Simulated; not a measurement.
# Ta2CN: from a guess to a relaxed structure, part 4 of 4

Where does this trial cell of Ta2CN go when cell and atoms are let free, and does the end survive a random kick?

DFT PBE, scalar-relativistic, plane waves, PAW.

### 8 Kicked and relaxed without symmetry

Atoms are moved at random (σ = 0.15 Å a coordinate) and the cell is strained at random (σ = 1.5 % a component).

File input.yaml:

```yaml
crystal:
  lattice:
    - [0.0452080804, 0.0115212746, 2.7606271284]
    - [3.9358072814, -0.0122378544, 0.0642917663]
    - [-0.0244757087, 7.8056248818, 0.0327694998]
  atoms:
    - { symbol: Ta, position: [1.0699920181, 0.0420475135, 0.2581634765] }
    - { symbol: Ta, position: [0.0038208249, 0.0114032167, 0.7500240662] }
    - { symbol: Ta, position: [-0.0294942494, 0.4944193473, 0.5150298269] }
    - { symbol: Ta, position: [-0.0268575654, 0.465857261, -0.0171305278] }
    - { symbol: C, position: [0.4759311257, 0.5221472991, 0.2415159755] }
    - { symbol: C, position: [0.537078188, 0.4370120759, 0.7463753831] }
    - { symbol: "N", position: [0.5038922563, 0.0191413261, 0.0085886417] }
    - { symbol: "N", position: [0.4656374019, 0.0079719604, 0.4974331579] }
basis:
  ecutwfc: 420
kpoints:
  mp_grid: { grid: [8, 6, 4] }
hamiltonian:
  xc: pbe
scf:
  occupations: { method: gaussian, width: 0.2 }
  lower_state_search: "off"
output:
  forces: true
  stress: true
  eigenvalues: true
relax:
  adjacent_minimum: "off"
  f_tol: 0.025
  max_steps: 60
  cell: { stress_tol: 0.25 }
```

Launch:

```bash
$ dft run input.yaml --threads 1 --pin off --max-ram 2560MiB --backend cpu --events-out ev --progress --plain --runs-dir out
```

The log of the run:

```text
Warning: RAYON_NUM_THREADS=1 ignored (pool sized by the plan → 1); use --threads N
Engine: dft, x86_64-unknown-linux-gnu
Pseudopotentials: kind: paw
Pseudopotential: Ta, paw, valence charge 13, recommended cutoff 420 eV (normal), Ta.paw
Pseudopotential: C, paw, valence charge 4, recommended cutoff 420 eV (normal), C.paw
Pseudopotential: N, paw, valence charge 5, recommended cutoff 420 eV (normal), N.paw
Functional definition: PBE
  parameter kappa = 0.804
  parameter beta = 0.06672455060314922
  exchange = pbe_x(kappa = kappa, mu = beta*pi^2/3)
  correlation = pbe_c(beta = beta)
Crystal: 8 atoms, lattice volume = 84.785 Å³
Basis set: ecut = 420 eV, 1669 PW (Γ), exchange–correlation on 40×54×108 points (8 copies of the dense FFT grid, shifted against one another)
Bands: 43, of which v1, the nominal top of the filled ones, is band 35 counted from 1 (34 counted from 0)
Symmetry: 1 space group operations
Space group: P1 (ITA 1), of the structure as read, at distance tolerance 4.4e-5 Å
k-points: 100 of 192 (time reversal used)
Non-local potential: Ta, projectors of the file, l = 0: 3, l = 1: 2, l = 2: 2, l = 3: 1
Non-local potential: C, projectors of the file, l = 0: 2, l = 1: 2, l = 2: 1
Non-local potential: N, projectors of the file, l = 0: 2, l = 1: 2, l = 2: 1
PAW form: soft (Blöchl's): semilocal exchange-correlation on the pseudo side does not see the compensation charge
PAW one-centre angular grid: Ta, 590 points (default); XC on 64 Gauss nodes
PAW one-centre angular grid: C, 110 points (default); XC on 64 Gauss nodes
PAW one-centre angular grid: N, 110 points (default); XC on 64 Gauss nodes
Initial density: superposition of atomic densities (neutral atoms: chi_scale 0, normalization atom), corrected by the library's trained network
Initial wavefunctions: pseudopotential atomic-orbital guess
Functional: x = pbe(κ = 0.804, μ = 0.2195149727645171), c = pbe(β = 0.06672455060314922)
SCF iter   1: F=—  HF=-40997.671183 eV  |F-HF|=—  |Δ(HF+E_count)|=         —  Δρ=1.14e-2  dr2=2.02e-1  ethr=1.77e-3  ⟨swp⟩=4.5  Hψ=16604  notcnv=0
preconditioner: auto → Kerker (q_TF=auto, 2.643 Å⁻¹)  [metal: Δε(μ)=0.029 eV  Ē_g=8.344 eV  σ=0.200 eV  W_gap=0.08  n_scr=22 (ndim 8)  ℏωp=24.9 eV  f_vac=0.000  D(μ)=1.63/eV (n_scr^D=10)]
SCF iter   2: F=—  HF=-40997.646092 eV  |F-HF|=—  |Δ(HF+E_count)|=   2.51e-2  Δρ=5.69e-3  dr2=3.39e-2  ethr=2.88e-4  ⟨swp⟩=1.0  Hψ=5100  notcnv=0
SCF iter   3: F=—  HF=-40997.642529 eV  |F-HF|=—  |Δ(HF+E_count)|=   3.56e-3  Δρ=2.12e-3  dr2=4.70e-3  ethr=4.84e-5  ⟨swp⟩=1.3  Hψ=4166  notcnv=0
SCF iter   4: F=—  HF=-40997.641920 eV  |F-HF|=—  |Δ(HF+E_count)|=   6.09e-4  Δρ=5.71e-4  dr2=2.55e-4  ethr=6.72e-6  ⟨swp⟩=2.0  Hψ=5779  notcnv=0
SCF iter   5: F=—  HF=-40997.641882 eV  |F-HF|=—  |Δ(HF+E_count)|=   3.74e-5  Δρ=1.48e-4  dr2=2.60e-5  ethr=3.64e-7  ⟨swp⟩=2.0  Hψ=5977  notcnv=0
SCF iter   6: F=—  HF=-40997.641902 eV  |F-HF|=—  |Δ(HF+E_count)|=   2.01e-5  Δρ=5.25e-5  dr2=2.66e-6  ethr=3.72e-8  ⟨swp⟩=2.0  Hψ=5589  notcnv=0
SCF iter   7: F=—  HF=-40997.641902 eV  |F-HF|=—  |Δ(HF+E_count)|=   4.00e-7  Δρ=1.61e-5  dr2=5.49e-7  ethr=3.80e-9  ⟨swp⟩=2.0  Hψ=5993  notcnv=0
SCF iter   8: F=-40997.641902 eV  HF=-40997.641902 eV  |F-HF|=4.29e-8  |Δ(HF+E_count)|=   6.43e-8  Δρ=7.86e-6  dr2=5.75e-8  ethr=1.43e-10  ⟨swp⟩=8.7  Hψ=18631  notcnv=0
SCF 1 converged in 8 iterations: F = -40997.641902 eV  dr2 = 5.75e-8
relax step   1: F+E_penalty+E_count = -40997.64190177 eV  Δ(F+E_penalty+E_count) = +0.000e0 eV  max|allowed force component| = 3.291e0 eV/Å  Δτ_max = 0.0000 Å  P = +12.308 GPa  Ω = 84.785 Å³  (8 SCF iters, dr2 threshold 1.00e-7 eV, accepted)
Crystal: 8 atoms, lattice volume = 86.260 Å³
Basis set: ecut = 420 eV, 1695 PW (Γ), exchange–correlation on 40×54×108 points (8 copies of the dense FFT grid, shifted against one another)
Initial density: handed on by an earlier stage of this run
Initial wavefunctions: those handed on with the density
SCF iter   1: F=—  HF=-40999.029208 eV  |F-HF|=—  |Δ(HF+E_count)|=         —  Δρ=3.32e-2  dr2=3.52e0  ethr=3.10e-3  ⟨swp⟩=9.9  Hψ=18941  notcnv=0
preconditioner: auto → Kerker (q_TF=auto, 2.635 Å⁻¹)  [metal: Δε(μ)=0.038 eV  Ē_g=8.112 eV  σ=0.200 eV  W_gap=0.11  n_scr=22 (ndim 8)  ℏωp=24.6 eV  f_vac=0.000  D(μ)=1.87/eV (n_scr^D=10)]
SCF iter   2: F=—  HF=-40998.726370 eV  |F-HF|=—  |Δ(HF+E_count)|=   3.03e-1  Δρ=1.61e-2  dr2=6.99e-1  ethr=3.10e-3  ⟨swp⟩=1.0  Hψ=5102  notcnv=0  defer=9
SCF iter   3: F=—  HF=-40998.627169 eV  |F-HF|=—  |Δ(HF+E_count)|=   9.92e-2  Δρ=4.29e-3  dr2=4.23e-2  ethr=9.99e-4  ⟨swp⟩=2.2  Hψ=4866  notcnv=0  defer=9
SCF iter   4: F=—  HF=-40998.618095 eV  |F-HF|=—  |Δ(HF+E_count)|=   9.07e-3  Δρ=1.78e-3  dr2=3.73e-3  ethr=6.04e-5  ⟨swp⟩=2.0  Hψ=5803  notcnv=0  defer=18
SCF iter   5: F=—  HF=-40998.617311 eV  |F-HF|=—  |Δ(HF+E_count)|=   7.84e-4  Δρ=6.43e-4  dr2=2.64e-4  ethr=5.33e-6  ⟨swp⟩=2.0  Hψ=6023  notcnv=0  defer=18
SCF iter   6: F=—  HF=-40998.617224 eV  |F-HF|=—  |Δ(HF+E_count)|=   8.69e-5  Δρ=2.23e-4  dr2=5.28e-5  ethr=3.77e-7  ⟨swp⟩=2.0  Hψ=6176  notcnv=0  defer=181
SCF iter   7: F=—  HF=-40998.617218 eV  |F-HF|=—  |Δ(HF+E_count)|=   5.73e-6  Δρ=4.77e-5  dr2=4.41e-6  ethr=7.55e-8  ⟨swp⟩=2.0  Hψ=5677  notcnv=0  defer=181
SCF iter   8: F=-40998.617218 eV  HF=-40998.617218 eV  |F-HF|=1.34e-7  |Δ(HF+E_count)|=   3.09e-7  Δρ=1.12e-5  dr2=1.71e-7  ethr=1.14e-9  ⟨swp⟩=12.6  Hψ=19384  notcnv=0
SCF 2 converged in 8 iterations: F = -40998.617218 eV  dr2 = 1.71e-7
relax step   2: F+E_penalty+E_count = -40998.61721798 eV  Δ(F+E_penalty+E_count) = -9.753e-1 eV  max|allowed force component| = 1.651e0 eV/Å  Δτ_max = 0.1944 Å  P = -0.710 GPa  Ω = 86.260 Å³  energy of the carried Pulay correction = -3.399e-3 eV  (8 SCF iters, dr2 threshold 8.00e-7 eV, accepted)
Crystal: 8 atoms, lattice volume = 81.706 Å³
Basis set: ecut = 420 eV, 1595 PW (Γ), exchange–correlation on 40×54×108 points (8 copies of the dense FFT grid, shifted against one another)
iter 1 solved again at ethr=1.19e-3 eV; its pass at ethr=3.10e-3 eV (dr2=8.31e-1 eV) is discarded
SCF iter   1: F=—  HF=-40999.067111 eV  |F-HF|=—  |Δ(HF+E_count)|=         —  Δρ=2.39e-2  dr2=8.34e-1  ethr=1.19e-3  ⟨swp⟩=1.0  Hψ=25866  notcnv=0
preconditioner: auto → Kerker (q_TF=auto, 2.659 Å⁻¹)  [metal: Δε(μ)=0.021 eV  Ē_g=8.581 eV  σ=0.200 eV  W_gap=0.06  n_scr=22 (ndim 8)  ℏωp=25.3 eV  f_vac=0.000  D(μ)=1.65/eV (n_scr^D=10)]
SCF iter   2: F=—  HF=-40998.967377 eV  |F-HF|=—  |Δ(HF+E_count)|=   9.97e-2  Δρ=1.24e-2  dr2=2.16e-1  ethr=1.19e-3  ⟨swp⟩=1.2  Hψ=4329  notcnv=0
SCF iter   3: F=—  HF=-40998.928623 eV  |F-HF|=—  |Δ(HF+E_count)|=   3.88e-2  Δρ=3.45e-3  dr2=1.53e-2  ethr=3.09e-4  ⟨swp⟩=2.2  Hψ=5437  notcnv=0
SCF iter   4: F=—  HF=-40998.925313 eV  |F-HF|=—  |Δ(HF+E_count)|=   3.31e-3  Δρ=1.08e-3  dr2=1.19e-3  ethr=2.18e-5  ⟨swp⟩=2.0  Hψ=6116  notcnv=0
SCF iter   5: F=—  HF=-40998.925090 eV  |F-HF|=—  |Δ(HF+E_count)|=   2.23e-4  Δρ=4.18e-4  dr2=1.08e-4  ethr=1.70e-6  ⟨swp⟩=2.0  Hψ=6158  notcnv=0
SCF iter   6: F=—  HF=-40998.925072 eV  |F-HF|=—  |Δ(HF+E_count)|=   1.80e-5  Δρ=1.03e-4  dr2=9.93e-6  ethr=1.54e-7  ⟨swp⟩=2.0  Hψ=6098  notcnv=0
SCF iter   7: F=-40998.925071 eV  HF=-40998.925071 eV  |F-HF|=4.30e-7  |Δ(HF+E_count)|=   7.21e-7  Δρ=2.18e-5  dr2=6.54e-7  ethr=1.14e-9  ⟨swp⟩=8.1  Hψ=21578  notcnv=0
SCF 3 converged in 7 iterations: F = -40998.925071 eV  dr2 = 6.54e-7
relax step   3: F+E_penalty+E_count = -40998.92507096 eV  Δ(F+E_penalty+E_count) = -3.079e-1 eV  max|allowed force component| = 3.812e-2 eV/Å  Δτ_max = 0.1777 Å  P = +13.285 GPa  Ω = 81.706 Å³  energy of the carried Pulay correction = +7.290e-3 eV  (7 SCF iters, dr2 threshold 8.00e-7 eV, accepted)
Crystal: 8 atoms, lattice volume = 85.142 Å³
Basis set: ecut = 420 eV, 1667 PW (Γ), exchange–correlation on 40×54×108 points (8 copies of the dense FFT grid, shifted against one another)
iter 1 solved again at ethr=8.54e-5 eV; its pass at ethr=3.10e-3 eV (dr2=5.98e-2 eV) is discarded
SCF iter   1: F=—  HF=-40999.072000 eV  |F-HF|=—  |Δ(HF+E_count)|=         —  Δρ=7.47e-3  dr2=6.20e-2  ethr=8.54e-5  ⟨swp⟩=1.1  Hψ=22568  notcnv=0
preconditioner: auto → Kerker (q_TF=auto, 2.641 Å⁻¹)  [metal: Δε(μ)=0.008 eV  Ē_g=8.228 eV  σ=0.200 eV  W_gap=0.02  n_scr=22 (ndim 8)  ℏωp=24.8 eV  f_vac=0.000  D(μ)=1.84/eV (n_scr^D=10)]
SCF iter   2: F=—  HF=-40999.060043 eV  |F-HF|=—  |Δ(HF+E_count)|=   1.20e-2  Δρ=2.52e-3  dr2=6.66e-3  ethr=8.54e-5  ⟨swp⟩=2.0  Hψ=5928  notcnv=0
SCF iter   3: F=—  HF=-40999.058755 eV  |F-HF|=—  |Δ(HF+E_count)|=   1.29e-3  Δρ=1.15e-3  dr2=1.15e-3  ethr=9.52e-6  ⟨swp⟩=2.1  Hψ=5366  notcnv=0
SCF iter   4: F=—  HF=-40999.058449 eV  |F-HF|=—  |Δ(HF+E_count)|=   3.05e-4  Δρ=3.91e-4  dr2=2.32e-4  ethr=1.65e-6  ⟨swp⟩=2.0  Hψ=6005  notcnv=0
SCF iter   5: F=—  HF=-40999.058387 eV  |F-HF|=—  |Δ(HF+E_count)|=   6.27e-5  Δρ=1.18e-4  dr2=1.30e-5  ethr=3.31e-7  ⟨swp⟩=2.0  Hψ=5763  notcnv=0
SCF iter   6: F=-40999.058384 eV  HF=-40999.058384 eV  |F-HF|=1.10e-7  |Δ(HF+E_count)|=   2.46e-6  Δρ=1.98e-5  dr2=3.02e-7  ethr=1.14e-9  ⟨swp⟩=6.2  Hψ=21267  notcnv=0
SCF 4 converged in 6 iterations: F = -40999.058384 eV  dr2 = 3.02e-7
relax step   4: F+E_penalty+E_count = -40999.05838415 eV  Δ(F+E_penalty+E_count) = -1.333e-1 eV  max|allowed force component| = 1.144e-2 eV/Å  Δτ_max = 0.0055 Å  P = -0.488 GPa  Ω = 85.142 Å³  energy of the carried Pulay correction = -8.274e-4 eV  (6 SCF iters, dr2 threshold 8.00e-7 eV, accepted)
Crystal: 8 atoms, lattice volume = 85.004 Å³
iter 1 solved again at ethr=5.45e-7 eV; its pass at ethr=3.10e-3 eV (dr2=3.81e-4 eV) is discarded
SCF iter   1: F=—  HF=-40999.059712 eV  |F-HF|=—  |Δ(HF+E_count)|=         —  Δρ=8.73e-4  dr2=4.01e-4  ethr=5.45e-7  ⟨swp⟩=3.1  Hψ=20675  notcnv=0
preconditioner: auto → Kerker (q_TF=auto, 2.641 Å⁻¹)  [metal: Δε(μ)=0.055 eV  Ē_g=8.263 eV  σ=0.200 eV  W_gap=0.15  n_scr=22 (ndim 8)  ℏωp=24.8 eV  f_vac=0.000  D(μ)=1.81/eV (n_scr^D=10)]
SCF iter   2: F=—  HF=-40999.059618 eV  |F-HF|=—  |Δ(HF+E_count)|=   9.42e-5  Δρ=4.90e-4  dr2=1.27e-4  ethr=5.45e-7  ⟨swp⟩=1.3  Hψ=4361  notcnv=0
SCF iter   3: F=—  HF=-40999.059587 eV  |F-HF|=—  |Δ(HF+E_count)|=   3.16e-5  Δρ=1.42e-4  dr2=1.78e-5  ethr=1.82e-7  ⟨swp⟩=2.0  Hψ=5834  notcnv=0
SCF iter   4: F=-40999.059582 eV  HF=-40999.059583 eV  |F-HF|=1.76e-7  |Δ(HF+E_count)|=   4.00e-6  Δρ=3.51e-5  dr2=6.25e-7  ethr=1.14e-9  ⟨swp⟩=6.2  Hψ=20674  notcnv=0
SCF 5 converged in 4 iterations: F = -40999.059582 eV  dr2 = 6.25e-7
relax step   5: F+E_penalty+E_count = -40999.05958246 eV  Δ(F+E_penalty+E_count) = -1.198e-3 eV  max|allowed force component| = 3.728e-3 eV/Å  Δτ_max = 0.0060 Å  P = -0.003 GPa  Ω = 85.004 Å³  energy of the carried Pulay correction = -5.076e-4 eV  (4 SCF iters, dr2 threshold 8.00e-7 eV, accepted)
Initial wavefunctions: pseudopotential atomic-orbital guess (no wavefunctions were taken with the density)
iter 1 solved again at ethr=2.55e-8 eV; its pass at ethr=3.10e-3 eV (dr2=1.78e-5 eV) is discarded
SCF iter   1: F=—  HF=-40999.060766 eV  |F-HF|=—  |Δ(HF+E_count)|=         —  Δρ=2.27e-4  dr2=2.11e-6  ethr=2.55e-8  ⟨swp⟩=4.0  Hψ=29386  notcnv=0
preconditioner: auto → Kerker (q_TF=auto, 2.641 Å⁻¹)  [metal: Δε(μ)=0.059 eV  Ē_g=8.262 eV  σ=0.200 eV  W_gap=0.16  n_scr=22 (ndim 8)  ℏωp=24.8 eV  f_vac=0.000  D(μ)=1.81/eV (n_scr^D=10)]
SCF iter   2: F=—  HF=-40999.060795 eV  |F-HF|=—  |Δ(HF+E_count)|=   2.96e-5  Δρ=1.17e-4  dr2=6.27e-7  ethr=3.01e-9  ⟨swp⟩=1.6  Hψ=5164  notcnv=0
SCF iter   3: F=—  HF=-40999.060814 eV  |F-HF|=—  |Δ(HF+E_count)|=   1.83e-5  Δρ=6.75e-6  dr2=3.65e-8  ethr=8.96e-10  ⟨swp⟩=2.0  Hψ=6007  notcnv=0
SCF iter   4: F=—  HF=-40999.060814 eV  |F-HF|=—  |Δ(HF+E_count)|=   1.72e-8  Δρ=3.72e-6  dr2=4.90e-9  ethr=5.22e-11  ⟨swp⟩=2.0  Hψ=6101  notcnv=0
SCF iter   5: F=-40999.060814 eV  HF=-40999.060814 eV  |F-HF|=2.11e-10  |Δ(HF+E_count)|=   1.28e-8  Δρ=9.22e-7  dr2=5.80e-10  ethr=2.86e-12  ⟨swp⟩=5.5  Hψ=14922  notcnv=0
SCF 6 converged in 5 iterations: F = -40999.060814 eV  dr2 = 5.80e-10
relax step   6: F+E_penalty+E_count = -40999.06081378 eV  Δ(F+E_penalty+E_count) = -1.231e-3 eV  max|allowed force component| = 3.836e-3 eV/Å  Δτ_max = 0.0000 Å  P = -0.011 GPa  Ω = 85.004 Å³  stress off target by 9.94e-2 GPa  SCF on the basis re-selected at this cell (its energy is not comparable with the rows above)  (5 SCF iters)
basis re-selected at this cell: Δ(F+E_penalty+E_count) = -1.231e-3 eV, ΔP = -0.008 GPa vs the last step (what re-selecting the basis moved, of the pressure what is left beyond the Pulay correction that the steps carried, after the strain that the cell walked since its last selection, with what the two solves' SCF thresholds leave and, on support functions, any second-order correction that the steps lacked; it is no measure of the basis error at this ecutwfc). This SCF's stress stands 9.94e-2 GPa from its target on what of the cell is left free (relax.cell.stress_tol is 2.50e-1 GPa) and its largest allowed force component is 3.84e-3 eV/Å (relax.f_tol is 2.50e-2 eV/Å): within both
SCF converged after 5 iterations
Free energy (F): -40999.060814 eV
Harris-Foulkes:  -40999.060814 eV  (|F-HF|=2.11e-10)
Internal energy: -40999.024598 eV  (E = F + TS)
E sigma→0 (E₀):  -40999.042706 eV
Entropy (-TS):   -0.036216 eV (-4.527 meV/atom)
Fermi energy:    20.032425 eV
--- Per-component energies (eV) ---
  E_band       = -177.605728
  E_kinetic    = 1909.264000
  E_local      = -2139.516468  (includes V_loc(G=0)·N_el)
  E_nonlocal   = 204.181934
  E_hartree    = 723.529600
  E_xc         = -1094.835843
  E_vxc        = -1094.767621  (∫ρ·V_xc dr)
  E_paw        = -34039.379999  (= ΣΔE_a)
  E_vpaw       = -503.827405  (= ΣTr[D̂ρ^β])
  E_aug_tail   = 0.000847  (compensation charges beyond the density's cutoff)
  E_ewald      = -6562.268670
  E_smearing   = -0.036216  (= −TS)
  E_closure    = -0.000000  (closes the sum)
  Σ components = -40999.060814   (vs F -40999.060814, Δ=0.00e0)
--- Forces (eV/Å), atoms counted from 1 ---
  atom   1  Ta     0.00023082    -0.00335251     0.00383626
  atom   2  Ta    -0.00184235    -0.00098886    -0.00254618
  atom   3  Ta     0.00112305    -0.00138718    -0.00263923
  atom   4  Ta    -0.00031744    -0.00002613     0.00029011
  atom   5  C      0.00029416     0.00244346    -0.00168336
  atom   6  C      0.00189957    -0.00037892    -0.00034468
  atom   7  N     -0.00039554     0.00193132     0.00068388
  atom   8  N     -0.00099380     0.00176419     0.00240147
  max |Σ_I F_I| component: 5.37e-6 eV/Å
--- Stress (GPa, compression-positive) ---
        0.017049       0.014347      -0.067499
        0.014347       0.004605       0.017594
       -0.067499       0.017594      -0.053752
  P = ⅓ Tr σ = -0.0107 GPa (-0.107 kbar)
--- Band table (eV; the first three rows and the last of 100) ---
  k-point 0: bands = ["-47.9540", "-47.8790", "-47.8778", "-47.8035", "-14.9888", "-14.9882", "-14.6672", "-14.6065", "-14.4796", "-14.4322", "-14.0169", "-14.0163", "-13.9895", "-13.8835", "-13.8830", "-13.7823", "3.6729", "4.7128", "7.8406", "8.3452", "14.2755", "14.7099", "15.6682", "15.8007", "15.8064", "16.4831", "16.4899", "16.8192", "17.4593", "17.6457", "18.6325", "18.7654", "18.9922", "19.4755", "19.8922", "19.8928", "21.6610", "21.9218", "21.9247", "22.1074", "22.2142", "23.2245", "23.2382"]
  k-point 1: bands = ["-47.9482", "-47.9073", "-47.8497", "-47.8092", "-14.9625", "-14.9553", "-14.7666", "-14.7194", "-14.3598", "-14.3144", "-14.0637", "-14.0546", "-13.9812", "-13.9233", "-13.8440", "-13.7898", "3.8042", "4.5332", "7.9338", "8.3059", "14.0499", "15.1993", "15.4560", "15.6802", "15.7704", "16.5179", "16.5523", "16.7814", "17.7725", "17.9106", "18.3432", "18.5482", "19.0873", "19.3911", "19.6407", "20.0615", "20.8491", "21.3805", "22.0151", "22.5220", "22.7160", "22.9315", "23.2859"]
  k-point 2: bands = ["-47.9319", "-47.9317", "-47.8254", "-47.8253", "-14.8861", "-14.8860", "-14.8601", "-14.8598", "-14.1905", "-14.1904", "-14.1620", "-14.1619", "-13.9579", "-13.9578", "-13.8114", "-13.8113", "4.1453", "4.1457", "8.1439", "8.1441", "14.3779", "14.3784", "15.7170", "15.7171", "16.3163", "16.3164", "16.6781", "16.6785", "18.1169", "18.1184", "18.1570", "18.1586", "19.0044", "19.0049", "20.1166", "20.1173", "20.5680", "20.5687", "22.2869", "22.2872", "23.0351", "23.0354", "24.1999"]
  k-point 99: bands = ["-47.7984", "-47.7983", "-47.7971", "-47.7969", "-15.0130", "-15.0130", "-15.0112", "-15.0110", "-14.8899", "-14.8897", "-14.7140", "-14.7138", "-14.0695", "-14.0694", "-13.8889", "-13.8888", "5.3448", "5.3454", "9.3539", "9.3542", "14.1149", "14.1156", "14.9282", "14.9285", "15.2733", "15.2739", "15.5406", "15.5411", "18.5318", "18.5329", "18.8349", "18.8352", "18.9415", "18.9420", "19.2114", "19.2122", "22.1748", "22.1751", "22.5382", "22.5384", "22.6315", "22.6318", "22.9747"]
--- Relaxed structure (5 steps of the walk, 5 accepted, 1 SCFs on fresh bases) ---
  F+E_penalty+E_count = -40999.06081378 eV   max|allowed force component| = 3.836e-3 eV/Å   (the final SCF, on the basis selected at the relaxed cell)
  cell:  # Å, volume = 85.0040 Å³
    - [0.0009355751249702088, -0.00021117223065910198, 2.757306635407388]
    - [3.9275836837620135, -7.121251343804162e-5, 0.0012313300032187752]
    - [-0.00013901333150409187, 7.849266574256526, -0.0006313572418004051]
  atoms:
    - { symbol: Ta, position: [0.9998469071540793, -5.654866132724146e-7, 0.25004657237192707] }
    - { symbol: Ta, position: [0.000553430944804766, 2.19605507606561e-5, 0.7500336502987553] }
    - { symbol: Ta, position: [0.0009122272696432352, 0.49997603195158075, 0.500023473129239] }
    - { symbol: Ta, position: [-0.00016616026702211814, 0.500005564655486, 1.3235792592258995e-5] }
    - { symbol: C, position: [0.5006867698886118, 0.49999486473172267, 0.24997783693331652] }
    - { symbol: C, position: [0.5007988880924111, 0.4999516274899644, 0.7500029828543129] }
    - { symbol: N, position: [0.4988075647884297, 6.711397547313507e-6, -4.994256870288597e-5] }
    - { symbol: N, position: [0.4985603722290408, 4.38047095511587e-5, 0.49995219118855927] }
```

Wall time 7.6 min (1 thread of AMD EPYC (Zen 3), shared host); peak memory 0.56 GiB.

The steps of the relaxation:

```
step  energy from step 1 (eV/cell)  largest force component (eV/Å)  pressure (GPa)  volume (Å³)
   1                        0.0000                          3.2914           12.31        84.79
   2                       -0.9753                          1.6511           -0.71        86.26
   3                       -1.2832                          0.0381           13.29        81.71
   4                       -1.4165                          0.0114           -0.49        85.14
   5                       -1.4177                          0.0037            0.00        85.00
   6                       -1.4189                          0.0038           -0.01        85.00
```

Step 1 is the start. Step 6 repeats the geometry before it on a plane-wave basis chosen anew for that cell, so its energy need not be comparable with the rows above.

|  | before | after | change |
| --- | --- | --- | --- |
| a (Å) | 2.761 | 2.757 | -0.1 % |
| b (Å) | 3.936 | 3.928 | -0.2 % |
| c (Å) | 7.806 | 7.849 | +0.6 % |
| α (°) | 90.35 | 90.00 | -0.4 % |
| β (°) | 89.52 | 90.01 | +0.5 % |
| γ (°) | 88.13 | 89.96 | +2.1 % |
| volume (Å³/atom) | 10.60 | 10.63 | +0.3 % |
| shortest distance (Å) | 2.080 | 2.395 | +15.1 % |
| space group (0.01 Å) | P1 | P4mm | changed |

Against the unmoved cell on the same mesh the energy changed by 0.0 meV/atom and the volume by -0.0 %. At a tolerance of 0.1 Å, which suits this loose relaxation, its space group is P4/mmm.

### 9 Outcome

The summary covers parts 1 to 4. Changes of volume or cell count from the first structure of part 1.

| quantity | value |
| --- | --- |
| symmetry at the end (tolerance 0.05 Å) | space group P4/mmm (No. 123) |
| conventional cell | a = 3.925 Å, b = 3.925 Å, c = 2.760 Å, α = 90.00°, β = 90.00°, γ = 90.00° |
| volume | 10.63 Å³/atom |
| energy over the elements (uncorrected; H, N, O, F and Cl as molecules) | -0.01 eV/atom |
| gap on the mesh | none (metal) |

**Reading.** The symmetry goes from space group I4/mcm (No. 140) to space group P4/mmm (No. 123), and the volume per atom shrinks by 27.3 % from the first guess. The formation energy of this structure is too near zero to say whether it is bound against the elements. It survived the kick, though modes of other wave vectors, which need another repeat, weren't probed. Spin-orbit coupling is left out for Ta. A spin-polarised run here lost its starting moments, which speaks against magnetism, though one start doesn't rule it out. Other magnetic orders were not searched.
